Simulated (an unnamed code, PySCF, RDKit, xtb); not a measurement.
# Isomers of CH7N3OW, a sample narrowed down, part 2 of 2

A sample of isomers of CH7N3OW is drawn. Aim: find which of them has the lowest free energy at 298.15 K, then its properties. The sample is small against all isomers, and the most stable one of this formula need not be in it. One structure proposed beforehand is put among the starts (marked given), to see whether the search confirms or beats it.

xtb, the unnamed code and PySCF; isolated molecules. The steps go on from the part before.

## (10) c843d at MP2/def2-TZVPP

File input.yaml:

```yaml
crystal:
  periodic: [false, false, false]
  atoms:
    - symbol: C
      position_ang: [-0.817554, -0.242859, -1.757745]
    - symbol: N
      position_ang: [-0.127638, 0.814018, -1.109520]
    - symbol: "N"
      position_ang: [-0.165833, 3.671413, -0.332453]
    - symbol: N
      position_ang: [2.400636, 1.707390, 0.147273]
    - symbol: O
      position_ang: [1.572348, 2.679314, -2.569397]
    - symbol: W
      position_ang: [0.931411, 2.214235, -1.042867]
    - symbol: H
      position_ang: [-0.613822, -0.283118, -2.842630]
    - symbol: H
      position_ang: [-0.532435, -1.216026, -1.320709]
    - symbol: H
      position_ang: [-1.907726, -0.133990, -1.619740]
    - symbol: H
      position_ang: [0.054099, 4.653206, -0.473409]
    - symbol: H
      position_ang: [-1.051943, 3.565300, 0.149140]
    - symbol: H
      position_ang: [3.308488, 2.163273, 0.135792]
    - symbol: H
      position_ang: [2.397365, 0.925233, 0.792710]
basis:
  gaussian:
    orbitals: def2-TZVPP
correlation:
  method: mp2
  frozen_orbitals: {C: 1, H: 0, "N": 1, W: 0, O: 1}
```

On the command line:

```
$ dft run input.yaml --threads 2 --pin off --max-ram 6090MiB --events-out events.jsonl --progress --plain --runs-dir runs
```

Standard output:

```text
Warning: RAYON_NUM_THREADS=2 ignored (pool sized by the plan → 2); use --threads N
Functional definition: HF
  name "HF"
  exchange = exact_x
  correlation = 0
1896 factors; integrals over basis functions are off by at most 1.1e-3 eV
mean field evaluation 1: about -9424.4686 eV, gradient 7.8e1 eV
mean field evaluation 2: about -9424.7674 eV, gradient 7.8e1 eV
mean field evaluation 4: about -9435.6378 eV, gradient 1.4e1 eV
mean field evaluation 8: about -9436.0590 eV, gradient 1.2e0 eV
mean field evaluation 16: about -9436.0637 eV, gradient 1.8e-5 eV
mean field -9436.06366134 eV, -346.7689435607 hartree, gradient 2.0e-6 eV, S^2 0.000000; 0 other end points of the search recorded, 0 dependent functions left out
5 core orbitals not correlated: weight in the atoms' cores, before any rotation towards them, 1.000 or more for the frozen orbitals, at most 0.000 for the correlated occupied ones
reference -9436.06366134 eV, -346.7689435607 hartree; 23, 23 occupied and 281, 281 virtual orbitals, 1896 factors
second order -42.96535360 eV of doubles, -0.00000000 eV of singles
Total energy: -9479.02901494 eV, -348.3478911825 hartree
```

Run time: 15 s. Hardware: 2 threads of Arm Neoverse V1, shared host; peak memory 0.92 GiB.

## (11) c659 at CCSD(T)/def2-SVP

File input.yaml:

```yaml
crystal:
  periodic: [false, false, false]
  atoms:
    - symbol: C
      position_ang: [1.080522, 1.473405, 0.691558]
    - symbol: N
      position_ang: [-0.416764, -1.119951, 0.560936]
    - symbol: N
      position_ang: [0.241134, 0.030006, -2.193598]
    - symbol: N
      position_ang: [-0.889674, -1.982590, 1.450114]
    - symbol: O
      position_ang: [-1.858922, 1.274605, -0.217505]
    - symbol: W
      position_ang: [-0.402117, 0.382676, -0.378123]
    - symbol: H
      position_ang: [-0.595817, -2.942700, 1.285891]
    - symbol: H
      position_ang: [0.777459, 1.618291, 1.740557]
    - symbol: H
      position_ang: [-1.888740, -1.906933, 1.638642]
    - symbol: H
      position_ang: [0.751692, -0.791411, -2.505373]
    - symbol: H
      position_ang: [-0.072725, 0.566102, -2.999952]
    - symbol: H
      position_ang: [1.233852, 2.467010, 0.235934]
    - symbol: H
      position_ang: [2.040102, 0.931472, 0.690919]
basis:
  gaussian: {orbitals: def2-SVP}
magnetization: {spin_polarized: false}
correlation: {method: ccsd_t, frozen_orbitals: {C: 1, H: 0, "N": 1, W: 0, O: 1}}
```

On the command line:

```
$ dft run input.yaml --threads 2 --pin off --max-ram 6090MiB --events-out events.jsonl --progress --plain --runs-dir runs
```

Standard output (excerpt; [...] marks lines left out):

```text
Warning: RAYON_NUM_THREADS=2 ignored (pool sized by the plan → 2); use --threads N
[... 2 set-up lines as earlier in the session ...]
[...]
1384 factors; integrals over basis functions are off by at most 1.3e-3 eV
[...]
mean field -9424.12298290 eV, -346.3301317216 hartree, gradient 2.4e-6 eV, S^2 0.000000; 1 other end points of the search recorded, 0 dependent functions left out; unrestricted orbitals would lower it
5 core orbitals not correlated: weight in the atoms' cores, before any rotation towards them, 1.000 or more for the frozen orbitals, at most 0.000 for the correlated occupied ones
reference -9424.12298290 eV, -346.3301317216 hartree; 23, 23 occupied and 109, 109 virtual orbitals, 1384 factors
second order -33.91319707 eV of doubles, -0.00000000 eV of singles
cycle   1  -31.43391459 eV  change     2.5e0 eV  update   2.7e-1
[...]
cycle  12  -33.35353838 eV  change    5.3e-5 eV  update   2.9e-5
perturbative correction -1.52702198 eV, -0.0561170226 hartree
Total energy: -9459.00354326 eV, -347.6119686718 hartree
```

Run time: 79 s. Hardware: 2 threads of Arm Neoverse V1, shared host; peak memory 1.3 GiB.

For c659 the log finds that unrestricted Hartree-Fock orbitals lie lower, a sign to watch the closed-shell reference there.

## (12) Putting it together

Energies in kcal/mol from c843d; G adds the thermal terms to the CCSD(T)/def2-SVP + MP2/def2-TZVPP - MP2/def2-SVP energy. The columns left of the relaxed level are at the tight-binding geometries.

| label | SMILES | spin | r2SCAN-D4/def2-SVP | PBE0-D4/def2-SVP | HF/def2-SVP | MP2/def2-SVP | CCSD(T)/def2-SVP + MP2/def2-TZVPP - MP2/def2-SVP | G | share at equilibrium | T1 |
| --- | --- | --- | --- | --- | --- | --- | --- | --- | --- | --- |
| c843d | C[N]=[W]([NH2])([NH2])=[O] | singlet | 0.0 | 0.0 | 0.0 | 0.0 | 0.0 | 0.0 | 100.0 % | 0.020 |
| c659 | [CH3][W]([NH2])([O])[N][NH2] ‡ | singlet | 34.9 | 34.2 | 40.0 | 38.7 | 37.3 | 37.3 | < 0.1 % | 0.021 |
| c843dt | C[N]=[W]([NH2])([NH2])=[O] | triplet | 92.2 | 59.5 | 30.3 | 84.1 | 66.6 | 65.3 | < 0.1 % | 0.025 |

‡ marks the bonded skeleton alone, with all bonds drawn single: no Lewis structure was assigned that passes a check against the bond lengths.

Lowest found: c843d, `C[N]=[W]([NH2])([NH2])=[O]`, a singlet. Bond lengths: C1–N2 1.419 Å, N2–W6 1.757 Å, N3–W6 1.958 Å, N4–W6 1.958 Å, O5–W6 1.720 Å, C1–H7 1.105 Å, C1–H8 1.104 Å, C1–H9 1.104 Å, N3–H10 1.016 Å, N3–H11 1.014 Å, N4–H12 1.016 Å, N4–H13 1.014 Å. Some angles: C1–N2–W6 154.7°, N2–W6–N3 105.6°, N2–W6–N4 105.6°, N2–W6–O5 114.0°, N3–W6–N4 113.1°, N3–W6–O5 109.3°, N4–W6–O5 109.3°, N2–C1–H7 112.7°, N2–C1–H8 110.5°, N2–C1–H9 110.5°.

```xyz
13

C    -0.8176   -0.2429   -1.7577
N    -0.1276    0.8140   -1.1095
N    -0.1658    3.6714   -0.3325
N     2.4006    1.7074    0.1473
O     1.5723    2.6793   -2.5694
W     0.9314    2.2142   -1.0429
H    -0.6138   -0.2831   -2.8426
H    -0.5324   -1.2160   -1.3207
H    -1.9077   -0.1340   -1.6197
H     0.0541    4.6532   -0.4734
H    -1.0519    3.5653    0.1491
H     3.3085    2.1633    0.1358
H     2.3974    0.9252    0.7927
```

## (13) Density, orbitals and dipole (PBE0/def2-SVPD)

File input.yaml:

```yaml
crystal:
  periodic: [false, false, false]
  atoms:
    - {symbol: C, position_ang: [-0.817554, -0.242859, -1.757745]}
    - {symbol: N, position_ang: [-0.127638, 0.814018, -1.109520]}
    - {symbol: N, position_ang: [-0.165833, 3.671413, -0.332453]}
    - {symbol: "N", position_ang: [2.400636, 1.707390, 0.147273]}
    - {symbol: O, position_ang: [1.572348, 2.679314, -2.569397]}
    - {symbol: W, position_ang: [0.931411, 2.214235, -1.042867]}
    - {symbol: H, position_ang: [-0.613822, -0.283118, -2.842630]}
    - {symbol: H, position_ang: [-0.532435, -1.216026, -1.320709]}
    - {symbol: H, position_ang: [-1.907726, -0.133990, -1.619740]}
    - {symbol: H, position_ang: [0.054099, 4.653206, -0.473409]}
    - {symbol: H, position_ang: [-1.051943, 3.565300, 0.149140]}
    - {symbol: H, position_ang: [3.308488, 2.163273, 0.135792]}
    - {symbol: H, position_ang: [2.397365, 0.925233, 0.792710]}
basis:
  gaussian:
    orbitals: def2-SVPD
hamiltonian:
  xc: pbe0
output: {forces: true, orbitals: {seedname: orbitals}}
```

On the command line:

```
$ dft run input.yaml --threads 2 --pin off --max-ram 6090MiB --events-out events.jsonl --progress --plain --runs-dir runs
```

Standard output (excerpt; [...] marks lines left out):

```text
Warning: RAYON_NUM_THREADS=2 ignored (pool sized by the plan → 2); use --threads N
[... 2 set-up lines as earlier in the session ...]
[...]
1683 factors; their error is unknown
[...]
mean field -9483.36607016 eV, -348.5072750220 hartree, gradient 2.3e-5 eV, S^2 0.000000; 0 other end points of the search recorded, 0 dependent functions left out
[...]
reference -9483.36611451 eV, -348.5072766520 hartree; 28, 28 occupied and 166, 166 virtual orbitals, 1683 factors
Total energy: -9483.36611451 eV, -348.5072766520 hartree
Atom 0 at    -0.817554    -0.242859    -1.757745 Å, force    -0.062972    -0.097610    -0.059769 eV/Å
Atom 1 at    -0.127638     0.814018    -1.109520 Å, force    -0.066720    -0.083626     0.001135 eV/Å
Atom 2 at    -0.165833     3.671413    -0.332453 Å, force    -0.156915     0.244016     0.097653 eV/Å
Atom 3 at     2.400636     1.707390     0.147273 Å, force     0.244572    -0.062881     0.172836 eV/Å
Atom 4 at     1.572348     2.679314    -2.569397 Å, force     0.058531     0.038867    -0.151862 eV/Å
Atom 5 at     0.931411     2.214235    -1.042867 Å, force    -0.027211    -0.023912     0.052816 eV/Å
Atom 6 at    -0.613822    -0.283118    -2.842630 Å, force     0.008060     0.027928     0.060150 eV/Å
Atom 7 at    -0.532435    -1.216026    -1.320709 Å, force     0.000850     0.054523    -0.008197 eV/Å
Atom 8 at    -1.907726    -0.133990    -1.619740 Å, force     0.053717     0.012332     0.003737 eV/Å
Atom 9 at     0.054099     4.653206    -0.473409 Å, force    -0.005265    -0.123129     0.004421 eV/Å
Atom 10 at    -1.051943     3.565300     0.149140 Å, force     0.098531    -0.022800    -0.066418 eV/Å
Atom 11 at     3.308488     2.163273     0.135792 Å, force    -0.115965    -0.038532    -0.016270 eV/Å
Atom 12 at     2.397365     0.925233     0.792710 Å, force    -0.029215     0.074826    -0.090232 eV/Å
Dipole moment:    -0.169748    -0.077309     0.586769 e Å
```

Wall time 9.3 s (2 threads of Arm Neoverse V1, shared host); peak memory 0.55 GiB.

## (14) Electronic excitations (TD-PBE0/def2-SVPD)

An in-house driver calls PySCF's response routines at TD-PBE0/def2-SVPD; it has no typed input.

Standard output:

```text
coarse grid: 51960 points
cycle   1  E = -348.1809470280  dE = -1.224e+01  |g| = 1.212e+00  |ddm| = 8.454e+00
cycle   2  E = -346.1263738123  dE =  2.055e+00  |g| = 3.251e+00  |ddm| = 3.489e+00
cycle   3  E = -348.3835452607  dE = -2.257e+00  |g| = 7.258e-01  |ddm| = 2.639e+00
cycle   4  E = -348.5012261494  dE = -1.177e-01  |g| = 1.742e-01  |ddm| = 1.018e+00
cycle   5  E = -348.5007305538  dE =  4.956e-04  |g| = 1.686e-01  |ddm| = 2.473e-01
cycle   6  E = -348.5068993045  dE = -6.169e-03  |g| = 4.052e-02  |ddm| = 1.699e-01
cycle   7  E = -348.5072512783  dE = -3.520e-04  |g| = 1.276e-02  |ddm| = 3.886e-02
cycle   8  E = -348.5072864365  dE = -3.516e-05  |g| = 3.897e-03  |ddm| = 1.345e-02
cycle   9  E = -348.5072895829  dE = -3.146e-06  |g| = 6.167e-04  |ddm| = 3.779e-03
final grid: 108592 points
cycle  10  E = -348.5072980154  dE =  1.921e-07  |g| = 1.284e-03  |ddm| = 5.716e-03
cycle  11  E = -348.5072957163  dE =  2.299e-06  |g| = 3.569e-03  |ddm| = 3.625e-03
cycle  12  E = -348.5072983430  dE = -2.627e-06  |g| = 3.404e-04  |ddm| = 2.739e-03
cycle  13  E = -348.5072983681  dE = -2.502e-08  |g| = 4.866e-05  |ddm| = 3.551e-04
cycle  14  E = -348.5072983686  dE = -4.998e-10  |g| = 1.368e-05  |ddm| = 5.915e-05
converged SCF energy = -348.5072983686

Static polarisability (au): isotropic 85.452, principal 73.561 80.935 101.859

Singlet excitations
state   eV       nm        f      main configurations
  1   4.6427    267.1   0.00003   H-1->L 0.97
  2   4.9954    248.2   0.00314   H->L 0.71, H-1->L+1 0.26
  3   5.2677    235.4   0.03262   H->L+1 0.77, H-2->L+1 0.17
  4   5.3166    233.2   0.01775   H-1->L+1 0.51, H-2->L 0.28, H->L 0.19
  5   5.9069    209.9   0.01847   H-1->L+3 0.28, H-1->L+2 0.26, H-2->L 0.22
  6   5.9084    209.8   0.01050   H->L+2 0.53, H-2->L+1 0.21, H-3->L 0.08
  7   5.9307    209.1   0.00011   H-3->L 0.73, H->L+2 0.14
  8   6.0735    204.1   0.03412   H-1->L+2 0.51, H-2->L 0.20, H->L+4 0.15

Triplet excitations (Tamm-Dancoff, eV): 4.1583 4.2695 4.5926
```

The roots found:

| excited state | energy (eV) | strength |
| --- | --- | --- |
| 1 | 4.643 | 0.0000 |
| 2 | 4.995 | 0.0031 |
| 3 | 5.268 | 0.0326 |
| 4 | 5.317 | 0.0177 |
| 5 | 5.907 | 0.0185 |
| 6 | 5.908 | 0.0105 |
| 7 | 5.931 | 0.0001 |
| 8 | 6.074 | 0.0341 |

## (15) The cation at the same geometry (PBE0/def2-SVPD)

input.yaml, as its differences from that of step 13:

```diff
@@ -4,5 +4,5 @@
     - {symbol: C, position_ang: [-0.817554, -0.242859, -1.757745]}
-    - {symbol: N, position_ang: [-0.127638, 0.814018, -1.109520]}
-    - {symbol: N, position_ang: [-0.165833, 3.671413, -0.332453]}
-    - {symbol: "N", position_ang: [2.400636, 1.707390, 0.147273]}
+    - {symbol: "N", position_ang: [-0.127638, 0.814018, -1.109520]}
+    - {symbol: "N", position_ang: [-0.165833, 3.671413, -0.332453]}
+    - {symbol: N, position_ang: [2.400636, 1.707390, 0.147273]}
     - {symbol: O, position_ang: [1.572348, 2.679314, -2.569397]}
@@ -21,2 +21,5 @@
   xc: pbe0
-output: {forces: true, orbitals: {seedname: orbitals}}
+magnetization:
+  spin_polarized: true
+  initial_magnetization: 1
+total_charge: 1
```

On the command line:

```
$ dft run input.yaml --threads 2 --pin off --max-ram 6090MiB --events-out events.jsonl --progress --plain --runs-dir runs
```

Standard output:

```text
Warning: RAYON_NUM_THREADS=2 ignored (pool sized by the plan → 2); use --threads N
[... 2 set-up lines as earlier in the session ...]
  parameter a = 0.25
  parameter kappa = 0.804
  parameter beta = 0.06672455060314922
  exchange = (1 - a)*pbe_x(kappa = kappa, mu = beta*pi^2/3) + a*exact_x
  correlation = pbe_c(beta = beta)
1683 factors; their error is unknown
mean field evaluation 1: about -9448.4709 eV, gradient 8.2e1 eV
mean field evaluation 2: about -9304.6478 eV, gradient 1.9e2 eV
mean field evaluation 4: about -9472.5711 eV, gradient 2.2e1 eV
mean field evaluation 8: about -9474.4082 eV, gradient 6.7e-1 eV
mean field evaluation 16: about -9474.4403 eV, gradient 1.3e-2 eV
mean field evaluation 32: about -9474.4403 eV, gradient 4.6e-4 eV
mean field evaluation 64: about -9473.1587 eV, gradient 9.5e0 eV
mean field -9474.44033232 eV, -348.1792602065 hartree, gradient 1.0e-5 eV, S^2 0.768372; 7 other end points of the search recorded, 0 dependent functions left out
reference -9474.44037740 eV, -348.1792618632 hartree; 28, 27 occupied and 166, 167 virtual orbitals, 1683 factors
Total energy: -9474.44037740 eV, -348.1792618632 hartree
```

It took 1.8 min on 2 threads of Arm Neoverse V1, shared host; peak memory 1 GiB.

Difference from the parent: 8.93 eV.

## (16) The anion at the same geometry (PBE0/def2-SVPD)

input.yaml, as its differences from that of step 15:

```diff
@@ -5,3 +5,3 @@
     - {symbol: "N", position_ang: [-0.127638, 0.814018, -1.109520]}
-    - {symbol: "N", position_ang: [-0.165833, 3.671413, -0.332453]}
+    - {symbol: N, position_ang: [-0.165833, 3.671413, -0.332453]}
     - {symbol: N, position_ang: [2.400636, 1.707390, 0.147273]}
@@ -17,9 +17,6 @@
 basis:
-  gaussian:
-    orbitals: def2-SVPD
-hamiltonian:
-  xc: pbe0
-magnetization:
-  spin_polarized: true
-  initial_magnetization: 1
-total_charge: 1
+  gaussian: {orbitals: def2-SVPD}
+total_charge: -1
+magnetization: {spin_polarized: true, initial_magnetization: 1}
+hamiltonian: {xc: {name: PBE0}}
+scf: {lower_state_search: "off"}
```

On the command line:

```
$ dft run input.yaml --threads 2 --pin off --max-ram 6090MiB --events-out events.jsonl --progress --plain --runs-dir runs
```

Standard output (excerpt; [...] marks lines left out):

```text
Warning: RAYON_NUM_THREADS=2 ignored (pool sized by the plan → 2); use --threads N
[... 2 set-up lines as earlier in the session ...]
[...]
1683 factors; their error is unknown
[...]
mean field -9482.31555859 eV, -348.4686694337 hartree, gradient 2.5e-6 eV, S^2 0.752703; 0 other end points of the search recorded, 0 dependent functions left out
reference -9482.31561059 eV, -348.4686713450 hartree; 29, 28 occupied and 165, 166 virtual orbitals, 1683 factors
Total energy: -9482.31561059 eV, -348.4686713450 hartree
Checks for a lower state left out: stability, starts, cluster_reference, orbital_swaps, neighbouring_geometries, increment
```

Run time: 19 s. Hardware: 2 threads of Arm Neoverse V1, shared host; peak memory 0.68 GiB.

Parent less the species with the added electron: -1.05 eV. In this basis the extra electron isn't bound at this geometry, so the number hangs on the basis; a diffuse state bound by the dipole can't be described by it.

## (17) The triplet at the same geometry (PBE0/def2-SVPD)

input.yaml, as its differences from that of step 16:

```diff
@@ -4,4 +4,4 @@
     - {symbol: C, position_ang: [-0.817554, -0.242859, -1.757745]}
-    - {symbol: "N", position_ang: [-0.127638, 0.814018, -1.109520]}
-    - {symbol: N, position_ang: [-0.165833, 3.671413, -0.332453]}
+    - {symbol: N, position_ang: [-0.127638, 0.814018, -1.109520]}
+    - {symbol: "N", position_ang: [-0.165833, 3.671413, -0.332453]}
     - {symbol: N, position_ang: [2.400636, 1.707390, 0.147273]}
@@ -18,5 +18,3 @@
   gaussian: {orbitals: def2-SVPD}
-total_charge: -1
-magnetization: {spin_polarized: true, initial_magnetization: 1}
-hamiltonian: {xc: {name: PBE0}}
-scf: {lower_state_search: "off"}
+magnetization: {spin_polarized: true, initial_magnetization: 2}
+hamiltonian: {xc: pbe0}
```

On the command line:

```
$ dft run input.yaml --threads 2 --pin off --max-ram 6090MiB --events-out events.jsonl --progress --plain --runs-dir runs
```

Standard output (excerpt; [...] marks lines left out):

```text
Warning: RAYON_NUM_THREADS=2 ignored (pool sized by the plan → 2); use --threads N
[... 7 set-up lines as earlier in the session ...]
1683 factors; their error is unknown
mean field evaluation 1: about -9461.5628 eV, gradient 6.7e1 eV
mean field evaluation 2: about -9372.6917 eV, gradient 1.6e2 eV
mean field evaluation 4: about -9478.5179 eV, gradient 1.3e1 eV
mean field evaluation 8: about -9479.1459 eV, gradient 3.3e-1 eV
mean field evaluation 16: about -9479.1794 eV, gradient 6.4e-3 eV
mean field evaluation 32: about -9479.2169 eV, gradient 7.5e-5 eV
mean field -9479.21692740 eV, -348.3547968381 hartree, gradient 8.3e-6 eV, S^2 2.009905; 6 other end points of the search recorded, 0 dependent functions left out
reference -9479.21697249 eV, -348.3547984949 hartree; 29, 27 occupied and 165, 167 virtual orbitals, 1683 factors
Total energy: -9479.21697249 eV, -348.3547984949 hartree
```

It took 54 s on 2 threads of Arm Neoverse V1, shared host; peak memory 1 GiB.

It lies 4.15 eV above the singlet.

## (18) Outcome

What follows sums up all 2 parts.

| quantity | value |
| --- | --- |
| lowest structure found | C[N]=[W]([NH2])([NH2])=[O], singlet |
| next finalist | [CH3][W]([NH2])([O])[N][NH2] ‡, singlet, 37.3 kcal/mol higher in G |
| share at equilibrium, among the finalists | 100.0 % |
| funnel | 10 starts, 5 minima at GFN2-xTB from these starts (8 with those found later), 7 screening runs, 3 relaxed, 3 ranked |
| dipole moment (PBE0/def2-SVPD) | 2.96 D |
| HOMO energy (PBE0/def2-SVPD) | -7.16 eV |
| LUMO energy (PBE0/def2-SVPD) | -0.68 eV |
| HOMO–LUMO gap (PBE0/def2-SVPD) | 6.47 eV |
| lowest excitation (TD-PBE0/def2-SVPD) | 4.64 eV (f = 0.000) |
| lowest triplet excitation, same level, Tamm-Dancoff | 4.16 eV |
| vertical ionisation energy | 8.93 eV |
| vertical electron affinity | -1.05 eV (unbound: the value depends on the basis) |
| vertical triplet less singlet | +4.15 eV |

**Reading.** The lowest structure found is `C[N]=[W]([NH2])([NH2])=[O]`. Among the finalists first place is clear (37.3 kcal/mol); structures outside the list aren't covered. r2SCAN-D4/def2-SVP, PBE0-D4/def2-SVP, HF/def2-SVP and MP2/def2-SVP already put its bonding pattern lowest among the structures in one piece. A large T1 diagnostic among the finalists warns that one reference determinant may not suffice. It concerns: the winner; the finalist [CH3][W]([NH2])([O])[N][NH2] ‡ (singlet). Spin-orbit coupling, which matters for elements this heavy, is left out. The structure proposed beforehand is the winner. The search is not exhaustive (a finite list of starts, one conformer a finalist), so a lower isomer can't be ruled out. Only 1 drawn pattern was tried, so whole families of isomers are missing, and the result ranks this sample alone.

‡ marks the bonded skeleton alone, with all bonds drawn single: no Lewis structure was assigned that passes a check against the bond lengths.
